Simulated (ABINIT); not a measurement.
# GdO (Pm-3m) in ABINIT: notebook

Aim: see how the results for GdO move with the level of theory and the settings. Levels: PBE+U, PBEsol+U, LDA+U. Tasks: single point.

All numbers are computed with ABINIT 10.8.3 (patched build); they aren't measurements. Logs are shortened: lines on timing, memory, paths and dates and some standing lists are left out, and cuts for length are marked. The log counts tension as positive stress, the text compression.

## (1) The structure

It takes space group Pm-3m (No. 221, cubic). Conventional cell: a = 2.802 Å, b = 2.802 Å, c = 2.802 Å, α = 90.00°, β = 90.00°, γ = 90.00°. Around Gd (site symmetry m-3m) lie 8 O at 2.43 Å. O (site symmetry m-3m) has 8 Gd at 2.43 Å as nearest neighbours.

The cell comes from a database or a generator and needn't be the stable form of this composition.

## (2) Single point, PBE+U, collinear spin, ferromagnetic start

Input file run.abi:

```
# Pseudopotentials
pp_dirpath "./"
pseudos "Gd.GGA_PBE-dft.xml, O.GGA_PBE-dft.xml"

# Structure
acell 2.80181376 2.80181376 2.80181376 Angstrom
rprim
     1.0000000000     0.0000000000     0.0000000000
     0.0000000000     1.0000000000     0.0000000000
     0.0000000000     0.0000000000     1.0000000000
ntypat 2
znucl 64 8
natom 2
typat 1 2
xcart
     0.0000000000     0.0000000000     0.0000000000
     2.6473303293     2.6473303293     2.6473303293

# Plane-wave basis
ecut 16.0
pawecutdg 32.0
pawxcdev 0

# k points
kptopt 1
ngkpt 7 7 7
nshiftk 1
shiftk 0.0 0.0 0.0

# Exchange and correlation
ixc 11

# Bands and occupations
nband 21
occopt 7
tsmear 0.00183747

# Spin
nsppol 2
spinat
     0.0000000000     0.0000000000     7.0000000000
     0.0000000000     0.0000000000     0.0000000000

# DFT+U
usepawu 1
lpawu 3 -1
upawu 3.0 0.0 eV
jpawu 0.0 0.0 eV

# SCF cycle
nstep 100
tolvrs 1.0e-9

# Output
iomode 3
prtwf 0
prtden 0
prteig 0
prtebands 0
enunit 2
```

Potentials or basis: unnamed-code PAW PBE default generated set, frozen core.

Started as:

```bash
abinit run.abi > log 2>&1
```

run.abo:

```text
[... set-up lines left out ...]
 ETOT  1  -134.87017048515    -1.349E+02 1.718E+01 8.236E+01 5.217E+00 5.217E+00
 ETOT  2  -137.08592086872    -2.216E+00 9.313E-01 2.169E+03 5.206E+00 1.119E-02
 ETOT  3  -131.91139602400     5.175E+00 3.828E-01 1.656E+03 1.142E-02 2.261E-02
 ETOT  4  -128.31555468188     3.596E+00 5.733E+00 2.450E+02 5.982E+00 6.005E+00
 ETOT  5  -132.48652669167    -4.171E+00 1.632E+00 3.152E+03 5.593E+00 4.120E-01
 ETOT  6  -131.10609957521     1.380E+00 7.194E-01 2.728E+03 3.698E-01 7.818E-01
 ETOT  7  -128.62428732524     2.482E+00 9.067E-01 1.186E+02 6.101E+00 6.883E+00
 ETOT  8  -128.92982951041    -3.055E-01 1.005E-01 1.870E+02 6.959E-01 6.187E+00
 ETOT  9  -128.82381121526     1.060E-01 5.611E-02 1.142E+02 6.742E-01 6.861E+00
 ETOT 10  -129.27821861923    -4.544E-01 1.160E-01 3.499E+02 1.215E+00 5.646E+00
[... 22 lines left out ...]
 ETOT 33  -128.81735614797    -5.999E-06 1.188E-05 1.877E-03 8.147E-04 7.160E+00
 ETOT 34  -128.81734839163     7.756E-06 5.209E-05 2.643E-05 2.497E-04 7.160E+00
 ETOT 35  -128.81734930199    -9.104E-07 1.527E-05 5.989E-05 3.024E-04 7.160E+00
 ETOT 36  -128.81734909717     2.048E-07 1.506E-05 6.372E-06 4.477E-05 7.160E+00
 ETOT 37  -128.81734912361    -2.644E-08 1.105E-06 1.757E-06 2.341E-05 7.160E+00
 ETOT 38  -128.81734912515    -1.542E-09 4.507E-06 3.460E-08 1.414E-05 7.160E+00
 ETOT 39  -128.81734912930    -4.150E-09 1.857E-07 3.600E-08 8.901E-06 7.160E+00
 ETOT 40  -128.81734912944    -1.471E-10 7.831E-07 4.129E-08 1.003E-06 7.160E+00
 ETOT 41  -128.81734912920     2.423E-10 4.767E-08 3.062E-09 6.052E-07 7.160E+00
 ETOT 42  -128.81734912918     2.299E-11 2.524E-07 1.544E-10 1.297E-07 7.160E+00

 At SCF step   42       nres2   =  1.54E-10 < tolvrs=  1.00E-09 =>converged.

 Cartesian components of stress tensor (hartree/bohr^3)
  sigma(1 1)= -1.68465040E-03  sigma(3 2)=  0.00000000E+00
  sigma(2 2)= -1.68465040E-03  sigma(3 1)=  0.00000000E+00
  sigma(3 3)= -1.68465040E-03  sigma(2 1)=  0.00000000E+00

--- !ResultsGS
iteration_state: {dtset: 1, }
comment   : Summary of ground state results
lattice_vectors:
- [  5.2946607,   0.0000000,   0.0000000, ]
- [  0.0000000,   5.2946607,   0.0000000, ]
- [  0.0000000,   0.0000000,   5.2946607, ]
lattice_lengths: [   5.29466,    5.29466,    5.29466, ]
lattice_angles: [ 90.000,  90.000,  90.000, ] # degrees, (23, 13, 12)
lattice_volume:   1.4842751E+02
convergence: {deltae:  2.299E-11, res2:  1.544E-10, residm:  2.524E-07, diffor: null, }
etotal    :  -1.28817349E+02
entropy   :   0.00000000E+00
fermie    :   4.75653751E-01
cartesian_stress_tensor: # hartree/bohr^3
- [ -1.68465040E-03,   0.00000000E+00,   0.00000000E+00, ]
- [  0.00000000E+00,  -1.68465040E-03,   0.00000000E+00, ]
- [  0.00000000E+00,   0.00000000E+00,  -1.68465040E-03, ]
pressure_GPa:   4.9564E+01
xred      :
- [  0.0000E+00,   0.0000E+00,   0.0000E+00, Gd]
- [  5.0000E-01,   5.0000E-01,   5.0000E-01,  O]
cartesian_forces: # hartree/bohr
- [ -0.00000000E+00,  -0.00000000E+00,  -0.00000000E+00, ]
- [ -0.00000000E+00,  -0.00000000E+00,  -0.00000000E+00, ]
force_length_stats: {min:   0.00000000E+00, max:   0.00000000E+00, mean:   0.00000000E+00, }
...

 Integrated electronic and magnetization densities in atomic spheres:
 ------------------------------------------------------------------------------------------------------------
 Radius=ratsph(iatom), smearing ratsm=  0.0000. Diff(up-dn)=approximate z local magnetic moment.
    Atom    Radius    up_density   dn_density  Total(up+dn)  Diff(up-dn)
    1 Gd   2.63806    11.790965     4.630559     16.421524     7.160406
    2  O   1.79524     2.886981     2.899150      5.786131    -0.012170
 ------------------------------------------------------------------------------------------------------------
  Sum:                14.677946     7.529709     22.207655     7.148236
 Total magnetization (from the atomic spheres):                7.148236
 Total magnetization (exact up - dn):                          7.224490

 ---------- DFT+U DATA ---------------------------------------------------

 ====== For Atom     1, occupations for correlated orbitals. lpawu =   3

 Atom   1. Occ. for lpawu and for spin  1 =   6.97322
 Atom   1. Occ. for lpawu and for spin  2 =   0.12273
 => On atom   1,  local Mag. for lpawu is       -6.850496

 == Occupation matrix for correlated orbitals:

 Occupation matrix for spin  1
     0.99444    0.00000    0.00049    0.00000    0.00000    0.00000    0.00000
     0.00000    1.00734    0.00000    0.00000    0.00000    0.00000    0.00000
     0.00049    0.00000    0.99419    0.00000    0.00000    0.00000    0.00000
     0.00000    0.00000    0.00000    0.99482    0.00000    0.00000    0.00000
     0.00000    0.00000    0.00000    0.00000    0.99419    0.00000   -0.00049
     0.00000    0.00000    0.00000    0.00000    0.00000    0.99381    0.00000
     0.00000    0.00000    0.00000    0.00000   -0.00049    0.00000    0.99444

 Occupation matrix for spin  2
     0.01749    0.00000    0.00606    0.00000    0.00000    0.00000    0.00000
     0.00000    0.02719    0.00000    0.00000    0.00000    0.00000    0.00000
     0.00606    0.00000    0.01436    0.00000    0.00000    0.00000    0.00000
     0.00000    0.00000    0.00000    0.02218    0.00000    0.00000    0.00000
     0.00000    0.00000    0.00000    0.00000    0.01436    0.00000   -0.00606
     0.00000    0.00000    0.00000    0.00000    0.00000    0.00967    0.00000
     0.00000    0.00000    0.00000    0.00000   -0.00606    0.00000    0.01749

================================================================================

 ----iterations are completed or convergence reached----

 Mean square residual over all n,k,spin=   31.265E-11; max=  25.243E-08
 reduced coordinates (array xred) for    2 atoms
       0.000000000000      0.000000000000      0.000000000000
       0.500000000000      0.500000000000      0.500000000000
 rms dE/dt=  0.0000E+00; max dE/dt=  0.0000E+00; dE/dt below (all hartree)
    1       0.000000000000      0.000000000000      0.000000000000
    2       0.000000000000      0.000000000000      0.000000000000

 cartesian coordinates (angstrom) at end:
    1      0.00000000000000     0.00000000000000     0.00000000000000
    2      1.40090688000000     1.40090688000000     1.40090688000000

 cartesian forces (hartree/bohr) at end:
    1     -0.00000000000000    -0.00000000000000    -0.00000000000000
    2     -0.00000000000000    -0.00000000000000    -0.00000000000000
 frms,max,avg= 0.0000000E+00 0.0000000E+00   0.000E+00  0.000E+00  0.000E+00 h/b

 cartesian forces (eV/Angstrom) at end:
    1     -0.00000000000000    -0.00000000000000    -0.00000000000000
    2     -0.00000000000000    -0.00000000000000    -0.00000000000000
 frms,max,avg= 0.0000000E+00 0.0000000E+00   0.000E+00  0.000E+00  0.000E+00 e/A
 length scales=  5.294660662200  5.294660662200  5.294660662200 bohr
              =  2.801813760000  2.801813760000  2.801813760000 angstroms
 Fermi (or HOMO) energy (hartree) =   0.47565   Average Vxc (hartree)=  -0.49326
 Magnetization (Bohr magneton)=  7.22448980E+00
 Total spin up =  1.56122449E+01   Total spin down =  8.38775510E+00
 Eigenvalues (hartree) for nkpt=  20  k points, SPIN UP:
 kpt#   1, nband= 21, wtk=  0.00292, kpt=  0.0000  0.0000  0.0000 (reduced coord)
  -1.22284   -0.34247   -0.34247   -0.34247   -0.30582    0.22760    0.22760    0.22760
   0.23255    0.23255    0.23255    0.24026    0.32346    0.32346    0.32346    0.34738
   0.34738    0.57962    0.74990    0.74990    0.74990
      occupation numbers for kpt#   1
   1.00000    1.00000    1.00000    1.00000    1.00000    1.00000    1.00000    1.00000
   1.00000    1.00000    1.00000    1.00000    1.00000    1.00000    1.00000    1.00000
   1.00000    0.00000    0.00000    0.00000    0.00000
 prteigrs : prtvol=0 or 1, do not print more k-points.

 Eigenvalues (hartree) for nkpt=  20  k points, SPIN DOWN:
 kpt#   1, nband= 21, wtk=  0.00292, kpt=  0.0000  0.0000  0.0000 (reduced coord)
  -1.11290   -0.30121   -0.25544   -0.25544   -0.25544    0.30688    0.30688    0.30688
   0.38748    0.38748    0.52968    0.52968    0.52968    0.54393    0.55211    0.55211
   0.55211    0.61574    0.80162    0.80162    0.80162
      occupation numbers for kpt#   1
   1.00000    1.00000    1.00000    1.00000    1.00000    1.00000    1.00000    1.00000
   1.00000    1.00000    0.00000    0.00000    0.00000    0.00000    0.00000    0.00000
   0.00000    0.00000    0.00000    0.00000    0.00000
 prteigrs : prtvol=0 or 1, do not print more k-points.

 Fermi (or HOMO) energy (eV) =  12.94320   Average Vxc (eV)= -13.42216
 Eigenvalues (   eV  ) for nkpt=  20  k points, SPIN UP:
 kpt#   1, nband= 21, wtk=  0.00292, kpt=  0.0000  0.0000  0.0000 (reduced coord)
 -33.27522   -9.31907   -9.31907   -9.31907   -8.32168    6.19331    6.19331    6.19331
   6.32791    6.32791    6.32791    6.53782    8.80193    8.80193    8.80193    9.45264
   9.45264   15.77223   20.40583   20.40583   20.40583
 prteigrs : prtvol=0 or 1, do not print more k-points.

 Eigenvalues (   eV  ) for nkpt=  20  k points, SPIN DOWN:
 kpt#   1, nband= 21, wtk=  0.00292, kpt=  0.0000  0.0000  0.0000 (reduced coord)
 -30.28359   -8.19642   -6.95092   -6.95092   -6.95092    8.35065    8.35065    8.35065
  10.54383   10.54383   14.41324   14.41324   14.41324   14.80110   15.02379   15.02379
  15.02379   16.75507   21.81329   21.81329   21.81329
 prteigrs : prtvol=0 or 1, do not print more k-points.

--- !EnergyTerms
iteration_state     : {dtset: 1, }
comment             : Components of total free energy in Hartree
kinetic             :  2.19860507861146E+01
hartree             :  2.34084133491986E+01
xc                  : -1.15715298086441E+01
Ewald energy        : -1.12816036603443E+02
psp_core            :  9.50396338961363E+00
local_psp           : -6.38689493111277E+01
PAW spherical_terms :  4.54077058232789E+00
internal            : -1.28817317615960E+02
'-kT*entropy'       : -2.60783975786330E-05
total_energy        : -1.28817343694358E+02
total_energy_eV     : -3.50529849444845E+03
...

--- !EnergyTermsDC
iteration_state     : {dtset: 1, }
comment             : '"Double-counting" decomposition of free energy'
band_energy         : -1.35808583221061E+00
Ewald energy        : -1.12816036603443E+02
psp_core            :  9.50396338961363E+00
xc_dc               : -2.18316190278704E+01
PAW spherical_terms : -2.31554497687032E+00
internal            : -1.28817323050781E+02
'-kT*entropy'       : -2.60783975786330E-05
total_energy_dc     : -1.28817349129178E+02
total_energy_dc_eV  : -3.50529864233746E+03
...

--- !EnergyTermsWithPAWCore
iteration_state     : {dtset: 1, }
comment             : 'Components of total free energy, including PAW core contributions'
Total energy        : -1.06940538202268E+04
Total energy DC     : -1.06940538256616E+04
Total energy (eV)   : -2.91000029037501E+05
Total energy DC (eV): -2.91000029185390E+05
...

 Cartesian components of stress tensor (hartree/bohr^3)
  sigma(1 1)= -1.68465040E-03  sigma(3 2)=  0.00000000E+00
  sigma(2 2)= -1.68465040E-03  sigma(3 1)=  0.00000000E+00
  sigma(3 3)= -1.68465040E-03  sigma(2 1)=  0.00000000E+00

-Cartesian components of stress tensor (GPa)         [Pressure=  4.9564E+01 GPa]
- sigma(1 1)= -4.95641259E+01  sigma(3 2)=  0.00000000E+00
- sigma(2 2)= -4.95641259E+01  sigma(3 1)=  0.00000000E+00
- sigma(3 3)= -4.95641259E+01  sigma(2 1)=  0.00000000E+00

== END DATASET(S) ==============================================================
================================================================================

 -outvars: echo values of variables after computation  --------
            acell      5.2946606622E+00  5.2946606622E+00  5.2946606622E+00 Bohr
           etotal     -1.2881734913E+02
            fcart     -0.0000000000E+00 -0.0000000000E+00 -0.0000000000E+00
                      -0.0000000000E+00 -0.0000000000E+00 -0.0000000000E+00
           strten     -1.6846503984E-03 -1.6846503984E-03 -1.6846503984E-03
                       0.0000000000E+00  0.0000000000E+00  0.0000000000E+00
           xangst      0.0000000000E+00  0.0000000000E+00  0.0000000000E+00
                       1.4009068800E+00  1.4009068800E+00  1.4009068800E+00
             xred      0.0000000000E+00  0.0000000000E+00  0.0000000000E+00
                       5.0000000000E-01  5.0000000000E-01  5.0000000000E-01
 Calculation completed.
```

Run time: 1.8 min. Hardware: 1 thread of Arm Neoverse V2, shared host; peak memory 0.3 GiB.

What came out:

```yaml
Free_energy: -3505.2986 eV
Pressure: 49.6 GPa
Band_gap_on_the_k_mesh: none (metal or under the smearing width)
Net_moment: 7.22 μB per cell
Site_moments: Gd +7.16; O -0.01 μB
Valence_electrons_inside_the_program's_atomic_spheres: Gd 16.42; O 5.79
```

Eigenvalues of the final occupation matrices:
```
  site  spin  trace                         eigenvalues
atom 1     1   6.97  0.99 0.99 0.99 0.99 0.99 0.99 1.01
atom 1     2   0.12  0.01 0.01 0.01 0.02 0.02 0.02 0.03
```

Caveat: the pressure on the cell as given is tens of GPa; spin-orbit coupling is left out, which moves the levels of the heavy elements; a cell with one magnetic atom can't hold antiferromagnetic order, which such compounds often take. The state reached can hang on the start; a lower one may exist.

(Continued in part 2 of 2.)
